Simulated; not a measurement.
# BeC3: one candidate structure, part 2 of 3

Aim: relax BeC3 from this start, Cu3Au (L1_2) type (Pm-3m, No. 221), and see where it ends.

DFT r2SCAN, scalar-relativistic, plane waves, PAW.

### 4 Full relaxation

input.yaml

```yaml
crystal:
  lattice:
    - [2.99237307, 0.0, 0.0]
    - [0.0, 2.99237307, 0.0]
    - [0.0, 0.0, 2.99237307]
  atoms:
    - { symbol: Be, position: [0.0, 0.0, 0.0] }
    - { symbol: C, position: [0.0, 0.5, 0.5] }
    - { symbol: C, position: [0.5, 0.0, 0.5] }
    - { symbol: C, position: [0.5, 0.5, 0.0] }
basis:
  ecutwfc: 500
kpoints:
  mp_grid: { grid: [16, 16, 16] }
hamiltonian:
  xc: r2scan
scf:
  occupations: { method: gaussian, width: 0.1 }
output:
  forces: true
  stress: true
  eigenvalues: true
relax:
  adjacent_minimum: "off"
  f_tol: 0.01
  max_steps: 80
  cell: { stress_tol: 0.05 }
```

On the command line:

```
> dft run input.yaml --threads 1 --pin off --max-ram 2560MiB --backend cpu --events-out ev --progress --plain --runs-dir out
```

The log of the run:

```text
Warning: RAYON_NUM_THREADS=1 ignored (pool sized by the plan → 1); use --threads N
Engine: dft, aarch64-unknown-linux-gnu
Pseudopotentials: kind: paw
Pseudopotential: Be, paw, valence charge 2, recommended cutoff 500 eV (meta_gga), Be.paw
Pseudopotential: C, paw, valence charge 4, recommended cutoff 500 eV (meta_gga), C.paw
Functional definition: r2SCAN
  parameter k0 = 0.174
  parameter k1 = 0.065
  parameter a1 = 4.9479
  exchange = r2scan_x(k0 = k0, k1 = k1, a1 = a1)
  correlation = r2scan_c
Crystal: 4 atoms, lattice volume = 26.795 Å³
Basis set: ecut = 500 eV, 691 PW (Γ), exchange–correlation on 96×96×96 points (64 copies of the dense FFT grid, shifted against one another)
Bands: 11, of which v1, the nominal top of the filled ones, is band 7 counted from 1 (6 counted from 0)
Symmetry: 48 space group operations
Space group: Pm-3m (ITA 221), of the structure as read, at distance tolerance 3.0e-5 Å
k-points: 165 of 4096
Non-local potential: Be, projectors of the file, l = 0: 2, l = 1: 2, l = 2: 1
Non-local potential: C, projectors of the file, l = 0: 2, l = 1: 2, l = 2: 1
PAW form: soft (Blöchl's): semilocal exchange-correlation on the pseudo side does not see the compensation charge
PAW frozen core: Be, regenerated for the run's functional (the file was generated under x = pbe(κ = 0.804, μ = 0.2195149727645171), c = pbe(β = 0.06672455060314922))
PAW frozen core: C, regenerated for the run's functional (the file was generated under x = pbe(κ = 0.804, μ = 0.2195149727645171), c = pbe(β = 0.06672455060314922))
PAW one-centre angular grid: Be, 302 points (default); XC on 255 of its mesh's 2635 points in the sphere
PAW one-centre angular grid: C, 302 points (default); XC on 239 of its mesh's 2573 points in the sphere
Initial density: superposition of atomic densities (neutral atoms: chi_scale 0, normalization atom), corrected by the library's trained network
Initial wavefunctions: pseudopotential atomic-orbital guess
Functional: x = r2scan, c = r2scan; τ floored in thin density (d = 2e-4 eV/Å³)
SCF iter   1: F=—  HF=-835.945492 eV  |F-HF|=—  |Δ(HF+E_count)|=         —  Δρ=9.09e-3  dr2=1.99e-2  dr2_τ=6.53e-2  ethr=1.77e-3  ⟨swp⟩=5.2  Hψ=11076  notcnv=0
preconditioner: auto → none  [metal: Δε(μ)=0.014 eV  Ē_g=11.342 eV  σ=0.100 eV  W_gap=0.08  n_scr=6 (ndim 8)  ℏωp=26.8 eV  f_vac=0.000  D(μ)=0.71/eV (n_scr^D=6)  sad-step TF]
SCF iter   2: F=—  HF=-836.078328 eV  |F-HF|=—  |Δ(HF+E_count)|=   1.33e-1  Δρ=6.62e-3  dr2=1.29e-2  dr2_τ=1.49e-4  ethr=1.42e-4  ⟨swp⟩=2.0  Hψ=4936  notcnv=0  defer=9
SCF iter   3: F=—  HF=-836.079312 eV  |F-HF|=—  |Δ(HF+E_count)|=   9.84e-4  Δρ=2.27e-3  dr2=8.58e-4  dr2_τ=1.37e-4  ethr=9.23e-5  ⟨swp⟩=2.3  Hψ=3048  notcnv=0  defer=9
SCF iter   4: F=—  HF=-836.079215 eV  |F-HF|=—  |Δ(HF+E_count)|=   9.67e-5  Δρ=9.49e-4  dr2=2.16e-4  dr2_τ=1.01e-5  ethr=6.13e-6  ⟨swp⟩=2.2  Hψ=2970  notcnv=0  defer=9
SCF iter   5: F=—  HF=-836.079265 eV  |F-HF|=—  |Δ(HF+E_count)|=   4.98e-5  Δρ=2.43e-4  dr2=1.25e-5  dr2_τ=6.92e-7  ethr=1.55e-6  ⟨swp⟩=2.5  Hψ=3018  notcnv=0  defer=9
SCF iter   6: F=—  HF=-836.079272 eV  |F-HF|=—  |Δ(HF+E_count)|=   7.02e-6  Δρ=3.90e-5  dr2=3.62e-7  dr2_τ=1.39e-8  ethr=8.91e-8  ⟨swp⟩=2.0  Hψ=2961  notcnv=0  defer=9
SCF iter   7: F=-836.079272 eV  HF=-836.079272 eV  |F-HF|=8.39e-9  |Δ(HF+E_count)|=   6.33e-8  Δρ=1.16e-5  dr2=3.10e-8  dr2_τ=6.71e-10  ethr=7.14e-10  ⟨swp⟩=4.8  Hψ=6993  notcnv=0
SCF 1 converged in 7 iterations: F = -836.079272 eV  dr2 = 3.10e-8
relax step   1: F+E_penalty+E_count = -836.07927209 eV  Δ(F+E_penalty+E_count) = +0.000e0 eV  max|allowed force component| = 3.648e-30 eV/Å  Δτ_max = 0.0000 Å  P = +4.155 GPa  Ω = 26.795 Å³  (7 SCF iters, dr2 threshold 1.00e-7 eV, accepted)
Crystal: 4 atoms, lattice volume = 27.091 Å³
Initial density: handed on by an earlier stage of this run
Initial wavefunctions: those handed on with the density
iter 1 solved again at ethr=5.83e-7 eV; its pass at ethr=3.10e-3 eV (dr2=8.17e-5 eV) is discarded
SCF iter   1: F=—  HF=-836.083891 eV  |F-HF|=—  |Δ(HF+E_count)|=         —  Δρ=5.41e-4  dr2=7.83e-5  dr2_τ=5.15e-4  ethr=5.83e-7  ⟨swp⟩=2.4  Hψ=13618  notcnv=0
preconditioner: auto → none  [metal: Δε(μ)=0.051 eV  Ē_g=11.207 eV  σ=0.100 eV  W_gap=0.28  n_scr=6 (ndim 8)  ℏωp=26.7 eV  f_vac=0.000  D(μ)=0.65/eV (n_scr^D=0)]
SCF iter   2: F=—  HF=-836.084921 eV  |F-HF|=—  |Δ(HF+E_count)|=   1.03e-3  Δρ=3.84e-4  dr2=3.15e-5  dr2_τ=7.35e-7  ethr=5.59e-7  ⟨swp⟩=2.0  Hψ=2979  notcnv=0
SCF iter   3: F=—  HF=-836.084928 eV  |F-HF|=—  |Δ(HF+E_count)|=   6.89e-6  Δρ=7.46e-5  dr2=1.40e-6  dr2_τ=2.60e-7  ethr=2.25e-7  ⟨swp⟩=2.9  Hψ=3113  notcnv=0
SCF iter   4: F=-836.084929 eV  HF=-836.084929 eV  |F-HF|=4.23e-8  |Δ(HF+E_count)|=   9.52e-7  Δρ=2.71e-5  dr2=1.60e-7  dr2_τ=4.18e-9  ethr=2.86e-9  ⟨swp⟩=5.2  Hψ=8958  notcnv=0
SCF 2 converged in 4 iterations: F = -836.084929 eV  dr2 = 1.60e-7
relax step   2: F+E_penalty+E_count = -836.08492862 eV  Δ(F+E_penalty+E_count) = -5.657e-3 eV  max|allowed force component| = 1.144e-29 eV/Å  Δτ_max = 0.0000 Å  P = +2.052 GPa  Ω = 27.091 Å³  energy of the carried Pulay correction = -7.020e-5 eV  (4 SCF iters, dr2 threshold 4.00e-7 eV, accepted)
Crystal: 4 atoms, lattice volume = 27.387 Å³
Basis set: ecut = 500 eV, 739 PW (Γ), exchange–correlation on 96×96×96 points (64 copies of the dense FFT grid, shifted against one another)
iter 1 solved again at ethr=5.56e-7 eV; its pass at ethr=3.10e-3 eV (dr2=7.78e-5 eV) is discarded
SCF iter   1: F=—  HF=-836.085772 eV  |F-HF|=—  |Δ(HF+E_count)|=         —  Δρ=5.19e-4  dr2=7.45e-5  dr2_τ=4.90e-4  ethr=5.56e-7  ⟨swp⟩=2.3  Hψ=13600  notcnv=0
preconditioner: auto → none  [metal: Δε(μ)=0.044 eV  Ē_g=11.118 eV  σ=0.100 eV  W_gap=0.24  n_scr=6 (ndim 8)  ℏωp=26.5 eV  f_vac=0.000  D(μ)=0.62/eV (n_scr^D=0)]
SCF iter   2: F=—  HF=-836.086780 eV  |F-HF|=—  |Δ(HF+E_count)|=   1.01e-3  Δρ=3.74e-4  dr2=3.03e-5  dr2_τ=7.28e-7  ethr=5.32e-7  ⟨swp⟩=2.0  Hψ=2978  notcnv=0
SCF iter   3: F=—  HF=-836.086787 eV  |F-HF|=—  |Δ(HF+E_count)|=   7.39e-6  Δρ=7.57e-5  dr2=1.34e-6  dr2_τ=2.34e-7  ethr=2.16e-7  ⟨swp⟩=2.9  Hψ=3103  notcnv=0
SCF iter   4: F=-836.086789 eV  HF=-836.086789 eV  |F-HF|=3.48e-8  |Δ(HF+E_count)|=   1.21e-6  Δρ=2.58e-5  dr2=1.45e-7  dr2_τ=3.73e-9  ethr=2.86e-9  ⟨swp⟩=5.2  Hψ=8966  notcnv=0
SCF 3 converged in 4 iterations: F = -836.086789 eV  dr2 = 1.45e-7
relax step   3: F+E_penalty+E_count = -836.08678854 eV  Δ(F+E_penalty+E_count) = -1.860e-3 eV  max|allowed force component| = 6.656e-31 eV/Å  Δτ_max = 0.0000 Å  P = +0.053 GPa  Ω = 27.387 Å³  energy of the carried Pulay correction = -1.395e-4 eV  (4 SCF iters, dr2 threshold 4.00e-7 eV, accepted)
Crystal: 4 atoms, lattice volume = 27.395 Å³
iter 1 solved again at ethr=1.14e-9 eV; its pass at ethr=3.10e-3 eV (dr2=1.60e-7 eV) is discarded
SCF iter   1: F=—  HF=-836.086787 eV  |F-HF|=—  |Δ(HF+E_count)|=         —  Δρ=2.37e-5  dr2=1.64e-7  dr2_τ=3.00e-7  ethr=1.14e-9  ⟨swp⟩=2.0  Hψ=12817  notcnv=0
preconditioner: auto → none  [metal: Δε(μ)=0.042 eV  Ē_g=11.121 eV  σ=0.100 eV  W_gap=0.23  n_scr=6 (ndim 8)  ℏωp=26.5 eV  f_vac=0.000  D(μ)=0.63/eV (n_scr^D=0)]
SCF iter   2: F=—  HF=-836.086788 eV  |F-HF|=—  |Δ(HF+E_count)|=   6.15e-7  Δρ=1.03e-5  dr2=1.61e-8  dr2_τ=1.60e-9  ethr=1.14e-9  ⟨swp⟩=2.0  Hψ=2970  notcnv=0
SCF iter   3: F=-836.086788 eV  HF=-836.086788 eV  |F-HF|=7.63e-9  |Δ(HF+E_count)|=   2.68e-8  Δρ=5.11e-6  dr2=3.89e-9  dr2_τ=1.38e-10  ethr=4.95e-11  ⟨swp⟩=4.0  Hψ=5453  notcnv=0
SCF 4 converged in 3 iterations: F = -836.086788 eV  dr2 = 3.89e-9
relax step   4: F+E_penalty+E_count = -836.08678808 eV  Δ(F+E_penalty+E_count) = +4.568e-7 eV  max|allowed force component| = 4.684e-31 eV/Å  Δτ_max = 0.0000 Å  P = +0.001 GPa  Ω = 27.395 Å³  energy of the carried Pulay correction = -1.413e-4 eV  (3 SCF iters, dr2 threshold 6.92e-9 eV, accepted)
Initial wavefunctions: pseudopotential atomic-orbital guess (no wavefunctions were taken with the density)
iter 1 solved again at ethr=1.33e-8 eV; its pass at ethr=3.10e-3 eV (dr2=1.86e-6 eV) is discarded
SCF iter   1: F=—  HF=-836.086923 eV  |F-HF|=—  |Δ(HF+E_count)|=         —  Δρ=2.87e-5  dr2=2.24e-8  dr2_τ=3.08e-8  ethr=1.33e-8  ⟨swp⟩=3.2  Hψ=16531  notcnv=0
SCF iter   2: F=—  HF=-836.086923 eV  |F-HF|=—  |Δ(HF+E_count)|=   1.57e-7  Δρ=1.48e-5  dr2=6.04e-9  dr2_τ=4.10e-9  ethr=1.60e-10  ⟨swp⟩=2.0  Hψ=2952  notcnv=0
SCF iter   3: F=-836.086923 eV  HF=-836.086923 eV  |F-HF|=1.72e-10  |Δ(HF+E_count)|=   5.92e-8  Δρ=6.21e-7  dr2=3.26e-11  dr2_τ=9.14e-12  ethr=1.00e-12  ⟨swp⟩=3.9  Hψ=8140  notcnv=0
SCF 5 converged in 3 iterations: F = -836.086923 eV  dr2 = 3.26e-11
relax step   5: F+E_penalty+E_count = -836.08692349 eV  Δ(F+E_penalty+E_count) = -1.354e-4 eV  max|allowed force component| = 7.026e-31 eV/Å  Δτ_max = 0.0000 Å  P = -0.000 GPa  Ω = 27.395 Å³  stress off target by 2.40e-4 GPa  SCF on the basis re-selected at this cell (its energy is not comparable with the rows above)  (3 SCF iters)
basis re-selected at this cell: Δ(F+E_penalty+E_count) = -1.354e-4 eV, ΔP = -0.001 GPa vs the last step (what re-selecting the basis moved, of the pressure what is left beyond the Pulay correction that the steps carried, after the strain that the cell walked since its last selection, with what the two solves' SCF thresholds leave and, on support functions, any second-order correction that the steps lacked; it is no measure of the basis error at this ecutwfc). This SCF's stress stands 2.40e-4 GPa from its target on what of the cell is left free (relax.cell.stress_tol is 5.00e-2 GPa) and its largest allowed force component is 7.03e-31 eV/Å (relax.f_tol is 1.00e-2 eV/Å): within both
SCF converged after 3 iterations
Free energy (F): -836.086923 eV
Harris-Foulkes:  -836.086923 eV  (|F-HF|=1.72e-10)
Internal energy: -836.083785 eV  (E = F + TS)
E sigma→0 (E₀):  -836.085354 eV
Entropy (-TS):   -0.003138 eV (-0.785 meV/atom)
Fermi energy:    11.491261 eV
--- Per-component energies (eV) ---
  E_band       = 48.365093
  E_kinetic    = 262.803703
  E_local      = -151.485512  (includes V_loc(G=0)·N_el)
  E_nonlocal   = 86.879310
  E_hartree    = 32.984990
  E_xc         = -156.315229
  E_vxc        = -213.430237  (∫ρ·V_xc dr)
  E_paw        = -358.143615  (= ΣΔE_a)
  E_vpaw       = -14.341749  (= ΣTr[D̂ρ^β])
  E_aug_tail   = 0.000004  (compensation charges beyond the density's cutoff)
  E_vtau       = 11.969578  (kinetic-family band-sum trace: ∫τ·v_τ [+ j·A + Jᵃ·Aᵃ] dr)
  E_ewald      = -552.721087
  E_core_change = -0.086348  (= ΣΔE_core)
  E_smearing   = -0.003138  (= −TS)
  E_closure    = -0.000000  (closes the sum)
  Σ components = -836.086923   (vs F -836.086923, Δ=0.00e0)
--- Forces (eV/Å), atoms counted from 1 ---
  atom   1  Be    -0.00000000    -0.00000000     0.00000000
  atom   2  C     -0.00000000    -0.00000000    -0.00000000
  atom   3  C      0.00000000     0.00000000     0.00000000
  atom   4  C     -0.00000000     0.00000000     0.00000000
  max |Σ_I F_I| component: 3.78e-31 eV/Å
--- Stress (GPa, compression-positive) ---
       -0.000240       0.000000       0.000000
        0.000000      -0.000240       0.000000
        0.000000       0.000000      -0.000240
  P = ⅓ Tr σ = -0.0002 GPa (-0.002 kbar)
--- Band table (eV; the first three rows and the last of 165) ---
  k-point 0: bands = ["-8.4533", "4.3402", "4.3402", "4.3402", "5.3217", "5.3217", "13.7795", "13.7795", "13.7795", "15.3778", "16.8144"]
  k-point 1: bands = ["-8.3997", "3.3812", "4.3978", "4.3978", "5.3587", "6.2460", "13.6482", "13.6873", "13.6873", "15.4916", "16.7111"]
  k-point 2: bands = ["-8.2391", "2.0672", "4.5699", "4.5699", "5.4681", "7.4494", "13.2826", "13.3772", "13.3772", "15.7338", "16.4959"]
  k-point 164: bands = ["0.8128", "0.8128", "0.8128", "1.6339", "2.4341", "2.4341", "2.4341", "12.4581", "18.5770", "18.5770", "18.5770"]
--- Relaxed structure (4 steps of the walk, 4 accepted, 1 SCFs on fresh bases) ---
  F+E_penalty+E_count = -836.08692349 eV   max|allowed force component| = 7.026e-31 eV/Å   (the final SCF, on the basis selected at the relaxed cell)
  cell:  # Å, volume = 27.3946 Å³
    - [3.014542989008638, 1.0913603018194335e-33, 6.419766481290786e-35]
    - [1.0913603018194335e-33, 3.014542989008638, 0.0]
    - [3.209883240645393e-35, 0.0, 3.014542989008638]
  atoms:
    - { symbol: Be, position: [-4.022580697947707e-36, -7.987546307671407e-37, 5.028225872424534e-37] }
    - { symbol: C, position: [1.3408602326578918e-36, 0.5, 0.5] }
    - { symbol: C, position: [0.5, -2.6450563185099126e-37, 0.5] }
    - { symbol: C, position: [0.5, 0.5, 5.028225872405091e-37] }
```

Run time: 31 s. Hardware: 1 thread of Arm Neoverse V2, shared host; peak memory 0.4 GiB.

The steps of the relaxation:

| step | energy from step 1 (eV/cell) | largest force component (eV/Å) | pressure (GPa) | volume (Å³) |
| --- | --- | --- | --- | --- |
| 1 | 0.0000 | 0.0000 | 4.15 | 26.79 |
| 2 | -0.0057 | 0.0000 | 2.05 | 27.09 |
| 3 | -0.0075 | 0.0000 | 0.05 | 27.39 |
| 4 | -0.0075 | 0.0000 | 0.00 | 27.39 |
| 5 | -0.0077 | 0.0000 | 0.00 | 27.39 |

Step 1 is the start. Step 5 repeats the geometry before it on a plane-wave basis chosen anew for that cell, so its energy need not be comparable with the rows above.

|  | before | after | change |
| --- | --- | --- | --- |
| a (Å) | 2.992 | 3.015 | +0.7 % |
| b (Å) | 2.992 | 3.015 | +0.7 % |
| c (Å) | 2.992 | 3.015 | +0.7 % |
| volume (Å³/atom) | 6.70 | 6.85 | +2.2 % |
| shortest distance (Å) | 2.116 | 2.132 | +0.7 % |
| space group (0.01 Å) | Pm-3m | Pm-3m | same |

The run keeps the 48 symmetry operations of the start, so it could not have lowered the symmetry.

### 5 Changing settings: basis.precision f64, eigensolver.kind davidson

input.yaml

```yaml
crystal:
  lattice:
    - [3.014542989, 0.0, 0.0]
    - [0.0, 3.014542989, 0.0]
    - [0.0, 0.0, 3.014542989]
  atoms:
    - { symbol: Be, position: [0.0, 0.0, 0.0] }
    - { symbol: C, position: [0.0, 0.5, 0.5] }
    - { symbol: C, position: [0.5, 0.0, 0.5] }
    - { symbol: C, position: [0.5, 0.5, 0.0] }
basis:
  ecutwfc: 500
  precision: f64
kpoints:
  mp_grid: { grid: [16, 16, 16] }
hamiltonian:
  xc: r2scan
scf:
  occupations: { method: gaussian, width: 0.1 }
  eigensolver: { kind: davidson }
output:
  forces: true
  eigenvalues: true
  stress: true
```

On the command line:

```
> dft run input.yaml --threads 1 --pin off --max-ram 2560MiB --backend cpu --events-out ev --progress --plain --runs-dir out
```

The log of the run, cut to the lines that bear on the results:

```text
Warning: RAYON_NUM_THREADS=1 ignored (pool sized by the plan → 1); use --threads N
[...]
[... 4 set-up lines as earlier in the session ...]
[...]
Crystal: 4 atoms, lattice volume = 27.395 Å³
[...]
  atom   3  C      0.00000000    -0.00000000    -0.00000000
  atom   4  C      0.00000000    -0.00000000     0.00000000
[...]
--- Stress (GPa, compression-positive) ---
        0.000376       0.000000       0.000000
        0.000000       0.000376       0.000000
       -0.000000       0.000000       0.000376
  P = ⅓ Tr σ = 0.0004 GPa (0.004 kbar)
--- Band table (eV; the first three rows and the last of 165) ---
  k-point 0: bands = ["-8.4535", "4.3401", "4.3401", "4.3401", "5.3216", "5.3216", "13.7794", "13.7794", "13.7794", "15.3776", "16.8142"]
[...]
```

Wall time 8.5 s (1 thread of Arm Neoverse V2, shared host); peak memory 0.36 GiB.

```csv
run,ending,energy change,pressure (GPa),gap (eV),force (eV/Å),cycles,time
step 4,converged,0,0.0,0.00,0.00,-,31 s
variant,converged,0.0 meV/atom,0.0,0.00,0.00,7,8.5 s
```

The changed arithmetic precision and solver doesn't alter the result here (within 0.5 meV/atom).

### 6 Stability test: the unmoved cell on a coarse mesh

input.yaml

```yaml
crystal:
  lattice:
    - [0.0, 3.014542989, 0.0]
    - [0.0, 0.0, 3.014542989]
    - [6.029085978, 0.0, 0.0]
  atoms:
    - { symbol: Be, position: [1.0, 0.0, 0.5] }
    - { symbol: Be, position: [1.0, 0.0, 0.0] }
    - { symbol: C, position: [0.5, 0.5, 0.0] }
    - { symbol: C, position: [0.5, 0.5, 0.5] }
    - { symbol: C, position: [1.0, 0.5, 0.25] }
    - { symbol: C, position: [0.0, 0.5, 0.75] }
    - { symbol: C, position: [0.5, 0.0, 0.25] }
    - { symbol: C, position: [0.5, 0.0, 0.75] }
basis:
  ecutwfc: 500
kpoints:
  mp_grid: { grid: [8, 8, 4] }
hamiltonian:
  xc: r2scan
scf:
  occupations: { method: gaussian, width: 0.1 }
output:
  forces: true
  stress: true
  eigenvalues: true
```

On the command line:

```
> dft run input.yaml --threads 1 --pin off --max-ram 2560MiB --backend cpu --events-out ev --progress --plain --runs-dir out
```

The log of the run, cut to the lines that bear on the results:

```text
Warning: RAYON_NUM_THREADS=1 ignored (pool sized by the plan → 1); use --threads N
[...]
[... 4 set-up lines as earlier in the session ...]
[...]
Crystal: 8 atoms, lattice volume = 54.789 Å³
[...]
--- Stress (GPa, compression-positive) ---
       -0.260280       0.000000       0.000000
        0.000000      -0.258475       0.000000
        0.000000       0.000000      -0.258475
  P = ⅓ Tr σ = -0.2591 GPa (-2.591 kbar)
--- Band table (eV; the first three rows and the last of 45) ---
  k-point 0: bands = ["-8.4528", "-5.7645", "-3.9191", "4.3412", "4.3412", "4.3412", "5.3212", "5.3212", "6.7258", "7.1855", "7.1855", "8.9942", "8.9942", "10.4327", "12.3138", "12.7075", "13.7802", "13.7803", "13.7803", "15.3787", "16.7459"]
[...]
```

It took 7.9 s on 1 thread of Arm Neoverse V2, shared host; peak memory 0.43 GiB.

The cell is 2 times the relaxed one, so that distortions of longer period can show.

(Continued in part 3 of 3.)
